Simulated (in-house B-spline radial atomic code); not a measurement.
**Am¹⁰⁺: ionisation energy by several methods**

One table from this session's results is given with a row withheld; the runs are named, their logs left out.

Program: in-house B-spline radial atomic code version 1. Level of theory: scalar-relativistic (X2C), several functionals, spin-polarised; spherical all-electron atom at the radial basis limit. These are calculated values, not measurements, unless marked.

### The atom as given

* element: americium (Z = 95)
* charge: +10
* electrons: 85
* configuration: [Xe] 4f14 5d10 5f3 6s2 6p2
* nucleus: Fermi, rms radius 5.905 fm

The outer shells:

[Xe] 4f14 5d10 5f3 6s2 6p2
```
[Xe] core
4f [↑↓][↑↓][↑↓][↑↓][↑↓][↑↓][↑↓]
5d [↑↓][↑↓][↑↓][↑↓][↑↓]
5f [↑ ][↑ ][↑ ][  ][  ][  ][  ]
6s [↑↓]
6p [↑ ][↑ ][  ]
```

Where spins are not typed, each open shell is filled with up spins first.

The first run:

Input settings:

```ini
Z = 95
electrons = 85.0
configuration = [Xe] 4f14 5d10 5f3 6s2 6p2
hamiltonian = x2c
method = optx,lyp
spin_polarised = True
nucleus = fermi
rms_radius = 5.9048
mass_number = 243
atomic_mass = 243.061379889
speed_of_light = 137.035999084
```

Among the steps run: OLYP, a GGA; PBEsol, a GGA; LDA (VWN5); BP86, a GGA; AM05, a GGA; BLYP, a GGA.

One of the session's tables, all rows but one given; the rest of the session is left out.

```
    method  ΔSCF (eV)
LDA (VWN5)     155.85
      OLYP     156.42
    PBEsol     155.71
      BP86     155.72
      AM05     155.74
      BLYP          ?
```

Q: Estimate the row for BLYP from the others.

**Answer.** ΔSCF (eV): 155.26. In the column «ΔSCF (eV)» it is the lowest.

Members of this set that are not shown: 12 used exact exchange with fractional occupations of an open shell, which is unsound here.

To keep in mind: The table's own uncertainty is as large as these misses, so the order means little. Relativistic terms that these runs lack, spin-orbit coupling above all, can be far larger than the gaps between close methods, so the nearest may be so by luck. Spin-orbit coupling is left out.

Cost: 6 timed runs behind this needed 0.36 to 0.46 s of wall time each (median 0.38 s), on one thread (processor not recorded).
